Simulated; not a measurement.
# Si3As: from a guess to a relaxed structure, part 2 of 2

Where does this trial cell of Si3As go when cell and atoms are let free?

DFT PBE, scalar-relativistic, plane waves, PAW. The steps go on from the part before.

## Step 4: Final relaxation

The end of the coarse run is made exact in the group found at a tolerance of 0.06 Å and reduced to its primitive cell.

Input file input.yaml:

```yaml
crystal:
  lattice:
    - [4.0512541093, 0.0, 0.0]
    - [0.0, 4.0512541093, 0.0]
    - [0.0, 0.0, 4.0512541093]
  atoms:
    - { symbol: Si, position: [0.5, 0.0, 0.0] }
    - { symbol: Si, position: [0.0, 0.5, 0.0] }
    - { symbol: Si, position: [0.0, 0.0, 0.5] }
    - { symbol: As, position: [0.5, 0.5, 0.5] }
basis:
  ecutwfc: 420
kpoints:
  mp_grid: { grid: [12, 12, 12] }
hamiltonian:
  xc: pbe
scf:
  occupations: { method: gaussian, width: 0.1 }
output:
  forces: true
  stress: true
  eigenvalues: true
relax:
  adjacent_minimum: "off"
  f_tol: 0.01
  max_steps: 80
  cell: { stress_tol: 0.05 }
```

Started as:

```bash
$ dft run input.yaml --threads 1 --pin off --max-ram 2560MiB --backend cpu --events-out ev --progress --plain --runs-dir out
```

Log:

```text
Warning: RAYON_NUM_THREADS=1 ignored (pool sized by the plan → 1); use --threads N
Engine: dft, x86_64-unknown-linux-gnu
Pseudopotentials: kind: paw
Pseudopotential: Si, paw, valence charge 4, recommended cutoff 420 eV (normal), Si.paw
Pseudopotential: As, paw, valence charge 15, recommended cutoff 420 eV (normal), As.paw
Functional definition: PBE
  parameter kappa = 0.804
  parameter beta = 0.06672455060314922
  exchange = pbe_x(kappa = kappa, mu = beta*pi^2/3)
  correlation = pbe_c(beta = beta)
Crystal: 4 atoms, lattice volume = 66.492 Å³
Basis set: ecut = 420 eV, 1309 PW (Γ), exchange–correlation on 60×60×60 points (8 copies of the dense FFT grid, shifted against one another)
Bands: 18, of which v1, the nominal top of the filled ones, is band 14 counted from 1 (13 counted from 0)
Symmetry: 48 space group operations
Space group: Pm-3m (ITA 221), of the structure as read, at distance tolerance 4.1e-5 Å
k-points: 84 of 1728
Non-local potential: Si, projectors of the file, l = 0: 2, l = 1: 2, l = 2: 2
Non-local potential: As, projectors of the file, l = 0: 2, l = 1: 2, l = 2: 3, l = 3: 1
PAW form: soft (Blöchl's): semilocal exchange-correlation on the pseudo side does not see the compensation charge
PAW one-centre angular grid: Si, 110 points (default); XC on 64 Gauss nodes
PAW one-centre angular grid: As, 590 points (default); XC on 64 Gauss nodes
Initial density: superposition of atomic densities (neutral atoms: chi_scale 0, normalization atom), corrected by the library's trained network
Initial wavefunctions: pseudopotential atomic-orbital guess
Functional: x = pbe(κ = 0.804, μ = 0.2195149727645171), c = pbe(β = 0.06672455060314922)
SCF iter   1: F=—  HF=-6761.162619 eV  |F-HF|=—  |Δ(HF+E_count)|=         —  Δρ=1.20e-3  dr2=9.31e-4  ethr=1.77e-3  ⟨swp⟩=5.8  Hψ=7858  notcnv=0
preconditioner: auto → Kerker (q_TF=auto, 2.348 Å⁻¹)  [metal: Δε(μ)=0.016 eV  Ē_g=7.932 eV  σ=0.100 eV  W_gap=0.09  n_scr=18 (ndim 8)  ℏωp=18.8 eV  f_vac=0.000  D(μ)=2.63/eV (n_scr^D=18)]
SCF iter   2: F=—  HF=-6761.162708 eV  |F-HF|=—  |Δ(HF+E_count)|=   8.96e-5  Δρ=6.67e-4  dr2=3.06e-4  ethr=3.45e-6  ⟨swp⟩=2.0  Hψ=2938  notcnv=0
SCF iter   3: F=—  HF=-6761.162842 eV  |F-HF|=—  |Δ(HF+E_count)|=   1.34e-4  Δρ=1.36e-4  dr2=1.39e-5  ethr=1.13e-6  ⟨swp⟩=2.0  Hψ=2608  notcnv=0  defer=1
SCF iter   4: F=—  HF=-6761.162833 eV  |F-HF|=—  |Δ(HF+E_count)|=   8.95e-6  Δρ=6.63e-5  dr2=3.11e-6  ethr=5.16e-8  ⟨swp⟩=2.0  Hψ=2560  notcnv=0  defer=1
SCF iter   5: F=—  HF=-6761.162832 eV  |F-HF|=—  |Δ(HF+E_count)|=   1.00e-6  Δρ=1.70e-5  dr2=1.46e-7  ethr=1.15e-8  ⟨swp⟩=2.0  Hψ=2577  notcnv=0  defer=1
SCF iter   6: F=-6761.162832 eV  HF=-6761.162832 eV  |F-HF|=6.96e-10  |Δ(HF+E_count)|=   2.59e-7  Δρ=3.55e-6  dr2=7.56e-9  ethr=3.70e-10  ⟨swp⟩=5.3  Hψ=6089  notcnv=0
SCF 1 converged in 6 iterations: F = -6761.162832 eV  dr2 = 7.56e-9
relax step   1: F+E_penalty+E_count = -6761.16283162 eV  Δ(F+E_penalty+E_count) = +0.000e0 eV  max|allowed force component| = 1.290e-30 eV/Å  Δτ_max = 0.0000 Å  P = -1.752 GPa  Ω = 66.492 Å³  (6 SCF iters, dr2 threshold 1.00e-7 eV, accepted)
Crystal: 4 atoms, lattice volume = 64.549 Å³
Basis set: ecut = 420 eV, 1237 PW (Γ), exchange–correlation on 60×60×60 points (8 copies of the dense FFT grid, shifted against one another)
Initial density: handed on by an earlier stage of this run
Initial wavefunctions: those handed on with the density
iter 1 solved again at ethr=5.59e-6 eV; its pass at ethr=3.10e-3 eV (dr2=1.51e-3 eV) is discarded
SCF iter   1: F=—  HF=-6761.172067 eV  |F-HF|=—  |Δ(HF+E_count)|=         —  Δρ=1.06e-3  dr2=1.54e-3  ethr=5.59e-6  ⟨swp⟩=1.0  Hψ=9247  notcnv=0
preconditioner: auto → Kerker (q_TF=auto, 2.359 Å⁻¹)  [metal: Δε(μ)=0.018 eV  Ē_g=8.099 eV  σ=0.100 eV  W_gap=0.10  n_scr=18 (ndim 8)  ℏωp=19.1 eV  f_vac=0.000  D(μ)=2.57/eV (n_scr^D=18)]
SCF iter   2: F=—  HF=-6761.171720 eV  |F-HF|=—  |Δ(HF+E_count)|=   3.47e-4  Δρ=5.55e-4  dr2=4.04e-4  ethr=5.59e-6  ⟨swp⟩=1.2  Hψ=1559  notcnv=0
SCF iter   3: F=—  HF=-6761.171606 eV  |F-HF|=—  |Δ(HF+E_count)|=   1.14e-4  Δρ=1.23e-4  dr2=1.17e-5  ethr=1.50e-6  ⟨swp⟩=2.8  Hψ=2747  notcnv=0
SCF iter   4: F=—  HF=-6761.171612 eV  |F-HF|=—  |Δ(HF+E_count)|=   5.91e-6  Δρ=5.63e-5  dr2=2.03e-6  ethr=4.33e-8  ⟨swp⟩=2.0  Hψ=2591  notcnv=0
SCF iter   5: F=-6761.171612 eV  HF=-6761.171612 eV  |F-HF|=2.66e-8  |Δ(HF+E_count)|=   7.63e-7  Δρ=8.56e-6  dr2=5.85e-8  ethr=1.48e-9  ⟨swp⟩=5.2  Hψ=6673  notcnv=0
SCF 2 converged in 5 iterations: F = -6761.171612 eV  dr2 = 5.85e-8
relax step   2: F+E_penalty+E_count = -6761.17161161 eV  Δ(F+E_penalty+E_count) = -8.780e-3 eV  max|allowed force component| = 2.761e-30 eV/Å  Δτ_max = 0.0000 Å  P = +0.412 GPa  Ω = 64.549 Å³  energy of the carried Pulay correction = +3.017e-4 eV  (5 SCF iters, dr2 threshold 4.00e-7 eV, accepted)
Crystal: 4 atoms, lattice volume = 64.910 Å³
iter 1 solved again at ethr=1.99e-7 eV; its pass at ethr=3.10e-3 eV (dr2=5.37e-5 eV) is discarded
SCF iter   1: F=—  HF=-6761.172001 eV  |F-HF|=—  |Δ(HF+E_count)|=         —  Δρ=2.02e-4  dr2=5.65e-5  ethr=1.99e-7  ⟨swp⟩=2.0  Hψ=9126  notcnv=0
preconditioner: auto → Kerker (q_TF=auto, 2.357 Å⁻¹)  [metal: Δε(μ)=0.015 eV  Ē_g=8.066 eV  σ=0.100 eV  W_gap=0.09  n_scr=18 (ndim 8)  ℏωp=19.0 eV  f_vac=0.000  D(μ)=2.60/eV (n_scr^D=18)]
SCF iter   2: F=—  HF=-6761.172002 eV  |F-HF|=—  |Δ(HF+E_count)|=   3.47e-7  Δρ=1.04e-4  dr2=1.42e-5  ethr=1.99e-7  ⟨swp⟩=1.3  Hψ=1569  notcnv=0
SCF iter   3: F=—  HF=-6761.171998 eV  |F-HF|=—  |Δ(HF+E_count)|=   4.02e-6  Δρ=2.43e-5  dr2=4.90e-7  ethr=5.28e-8  ⟨swp⟩=2.8  Hψ=2759  notcnv=0
SCF iter   4: F=-6761.171997 eV  HF=-6761.171997 eV  |F-HF|=4.40e-8  |Δ(HF+E_count)|=   2.57e-7  Δρ=1.13e-5  dr2=7.82e-8  ethr=1.48e-9  ⟨swp⟩=5.0  Hψ=6523  notcnv=0
SCF 3 converged in 4 iterations: F = -6761.171997 eV  dr2 = 7.82e-8
relax step   3: F+E_penalty+E_count = -6761.17199745 eV  Δ(F+E_penalty+E_count) = -3.858e-4 eV  max|allowed force component| = 5.785e-30 eV/Å  Δτ_max = 0.0000 Å  P = -0.017 GPa  Ω = 64.910 Å³  energy of the carried Pulay correction = +2.449e-4 eV  (4 SCF iters, dr2 threshold 4.00e-7 eV, accepted)
Basis set: ecut = 420 eV, 1309 PW (Γ), exchange–correlation on 54×54×54 points (8 copies of the dense FFT grid, shifted against one another)
Initial wavefunctions: pseudopotential atomic-orbital guess (no wavefunctions were taken with the density)
iter 1 solved again at ethr=1.29e-8 eV; its pass at ethr=3.10e-3 eV (dr2=3.48e-6 eV) is discarded
SCF iter   1: F=—  HF=-6761.171751 eV  |F-HF|=—  |Δ(HF+E_count)|=         —  Δρ=1.57e-5  dr2=7.77e-8  ethr=1.29e-8  ⟨swp⟩=3.3  Hψ=12143  notcnv=0
SCF iter   2: F=—  HF=-6761.171771 eV  |F-HF|=—  |Δ(HF+E_count)|=   2.00e-5  Δρ=9.33e-6  dr2=3.70e-8  ethr=2.88e-10  ⟨swp⟩=2.0  Hψ=2655  notcnv=0
SCF iter   3: F=—  HF=-6761.171771 eV  |F-HF|=—  |Δ(HF+E_count)|=   2.62e-8  Δρ=3.21e-6  dr2=6.20e-9  ethr=1.37e-10  ⟨swp⟩=2.6  Hψ=2256  notcnv=0
SCF iter   4: F=—  HF=-6761.171771 eV  |F-HF|=—  |Δ(HF+E_count)|=  1.82e-12  Δρ=8.12e-7  dr2=4.71e-10  ethr=2.30e-11  ⟨swp⟩=2.1  Hψ=2579  notcnv=0
SCF iter   5: F=-6761.171771 eV  HF=-6761.171771 eV  |F-HF|=9.09e-13  |Δ(HF+E_count)|=  3.37e-11  Δρ=1.36e-7  dr2=1.08e-11  ethr=1.00e-12  ⟨swp⟩=2.7  Hψ=5811  notcnv=0
SCF 4 converged in 5 iterations: F = -6761.171771 eV  dr2 = 1.08e-11
relax step   4: F+E_penalty+E_count = -6761.17177133 eV  Δ(F+E_penalty+E_count) = +2.261e-4 eV  max|allowed force component| = 1.150e-30 eV/Å  Δτ_max = 0.0000 Å  P = -0.021 GPa  Ω = 64.910 Å³  stress off target by 2.06e-2 GPa  SCF on the basis re-selected at this cell (its energy is not comparable with the rows above)  (5 SCF iters)
basis re-selected at this cell: Δ(F+E_penalty+E_count) = +2.261e-4 eV, ΔP = -0.003 GPa vs the last step (what re-selecting the basis moved, of the pressure what is left beyond the Pulay correction that the steps carried, after the strain that the cell walked since its last selection, with what the two solves' SCF thresholds leave and, on support functions, any second-order correction that the steps lacked; it is no measure of the basis error at this ecutwfc). The dense FFT grid was sized anew with the basis: this SCF ran on 27×27×27 points, the steps before it on 30×30×30, so part of this shift can come from that change (see relax.cell in the input reference). This SCF's stress stands 2.06e-2 GPa from its target on what of the cell is left free (relax.cell.stress_tol is 5.00e-2 GPa) and its largest allowed force component is 1.15e-30 eV/Å (relax.f_tol is 1.00e-2 eV/Å): within both
SCF converged after 5 iterations
Free energy (F): -6761.171771 eV
Harris-Foulkes:  -6761.171771 eV  (|F-HF|=9.09e-13)
Internal energy: -6761.158788 eV  (E = F + TS)
E sigma→0 (E₀):  -6761.165279 eV
Entropy (-TS):   -0.012984 eV (-3.246 meV/atom)
Fermi energy:    10.838002 eV
--- Per-component energies (eV) ---
  E_band       = -168.133181
  E_kinetic    = 221.033303
  E_local      = -2014.494344  (includes V_loc(G=0)·N_el)
  E_nonlocal   = -593.823315
  E_hartree    = 1106.122623
  E_xc         = -246.270324
  E_vxc        = -221.240772  (∫ρ·V_xc dr)
  E_paw        = -3370.180429  (= ΣΔE_a)
  E_vpaw       = 228.146737  (= ΣTr[D̂ρ^β])
  E_aug_tail   = 0.000028  (compensation charges beyond the density's cutoff)
  E_ewald      = -1863.546329
  E_smearing   = -0.012984  (= −TS)
  E_closure    = -0.000000  (closes the sum)
  Σ components = -6761.171771   (vs F -6761.171771, Δ=0.00e0)
--- Forces (eV/Å), atoms counted from 1 ---
  atom   1  Si     0.00000000     0.00000000    -0.00000000
  atom   2  Si     0.00000000    -0.00000000     0.00000000
  atom   3  Si     0.00000000    -0.00000000     0.00000000
  atom   4  As     0.00000000     0.00000000    -0.00000000
  max |Σ_I F_I| component: 1.71e-30 eV/Å
--- Stress (GPa, compression-positive) ---
       -0.020562       0.000000       0.000000
        0.000000      -0.020562      -0.000000
        0.000000      -0.000000      -0.020562
  P = ⅓ Tr σ = -0.0206 GPa (-0.206 kbar)
--- Band table (eV; the first three rows and the last of 84) ---
  k-point 0: bands = ["-25.4152", "-25.4152", "-25.4151", "-25.4151", "-25.4151", "-3.7744", "3.5208", "5.4376", "5.4376", "5.4376", "6.2403", "6.2403", "12.6625", "12.6625", "12.6625", "13.5160", "13.5160", "13.5160"]
  k-point 1: bands = ["-25.4152", "-25.4151", "-25.4151", "-25.4151", "-25.4151", "-3.7164", "3.2008", "4.9606", "5.4972", "5.4972", "6.2929", "7.1850", "12.2376", "12.3002", "12.3002", "13.1144", "13.3278", "13.3278"]
  k-point 2: bands = ["-25.4152", "-25.4152", "-25.4152", "-25.4151", "-25.4149", "-3.5441", "2.3545", "4.7941", "5.6751", "5.6751", "6.4481", "8.6333", "11.3581", "11.3581", "11.3884", "12.2766", "13.3789", "13.3789"]
  k-point 83: bands = ["-25.4159", "-25.4159", "-25.4159", "-25.4131", "-25.4131", "-0.2557", "3.4407", "3.4407", "3.4407", "3.9270", "3.9270", "3.9270", "4.5323", "16.8344", "16.8344", "16.8344", "18.2090", "18.2090"]
--- Relaxed structure (3 steps of the walk, 3 accepted, 1 SCFs on fresh bases) ---
  F+E_penalty+E_count = -6761.17177133 eV   max|allowed force component| = 1.150e-30 eV/Å   (the final SCF, on the basis selected at the relaxed cell)
  cell:  # Å, volume = 64.9098 Å³
    - [4.018865596310986, 3.929554827852952e-34, 4.49383653690355e-34]
    - [3.929554827852952e-34, 4.018865596310986, 0.0]
    - [4.49383653690355e-34, 0.0, 4.018865596310986]
  atoms:
    - { symbol: Si, position: [0.5, 3.2497435050984656e-36, -1.2379975257526212e-37] }
    - { symbol: Si, position: [5.199589608158197e-36, 0.5, -1.237997525752593e-37] }
    - { symbol: Si, position: [6.189987628759364e-36, -2.6926446185103284e-36, 0.5] }
    - { symbol: As, position: [0.5, 0.5, 0.5] }
```

Run time: 8.5 s. Hardware: 1 thread of AMD EPYC 9R45 (Zen 5), shared host; peak memory 0.43 GiB.

Step by step:

| step | energy from step 1 (eV/cell) | largest force component (eV/Å) | pressure (GPa) | volume (Å³) |
| --- | --- | --- | --- | --- |
| 1 | 0.0000 | 0.0000 | -1.75 | 66.49 |
| 2 | -0.0088 | 0.0000 | 0.41 | 64.55 |
| 3 | -0.0092 | 0.0000 | -0.02 | 64.91 |
| 4 | -0.0089 | 0.0000 | -0.02 | 64.91 |

Step 1 is the start. Step 4 repeats the geometry before it on a plane-wave basis chosen anew for that cell, so its energy need not be comparable with the rows above.

|  | before | after | change |
| --- | --- | --- | --- |
| a (Å) | 4.051 | 4.019 | -0.8 % |
| b (Å) | 4.051 | 4.019 | -0.8 % |
| c (Å) | 4.051 | 4.019 | -0.8 % |
| volume (Å³/atom) | 16.62 | 16.23 | -2.4 % |
| shortest distance (Å) | 2.865 | 2.842 | -0.8 % |
| space group (0.01 Å) | Pm-3m | Pm-3m | same |

Forces and stress were held to the start's 48 operations: a distortion of lower symmetry was not tested.

## Step 5: Outcome

This closing draws on all 2 parts. Changes of volume or cell count from the first structure of part 1.

```
                              quantity                                                                      value
symmetry at the end (tolerance 0.05 Å)                                                space group Pm-3m (No. 221)
                     conventional cell  a = 4.019 Å, b = 4.019 Å, c = 4.019 Å, α = 90.00°, β = 90.00°, γ = 90.00°
                                volume                                                              16.23 Å³/atom
              energy over the elements                                                              +0.60 eV/atom
                       gap on the mesh                                                               none (metal)
```

In words: The space group Pm-3m (No. 221) is kept, and the volume per atom shrinks by 19.0 % from the first guess. With a positive formation energy it can't be a ground state. No finished test with a distortion of lower symmetry is shown, so the end may be a saddle point.
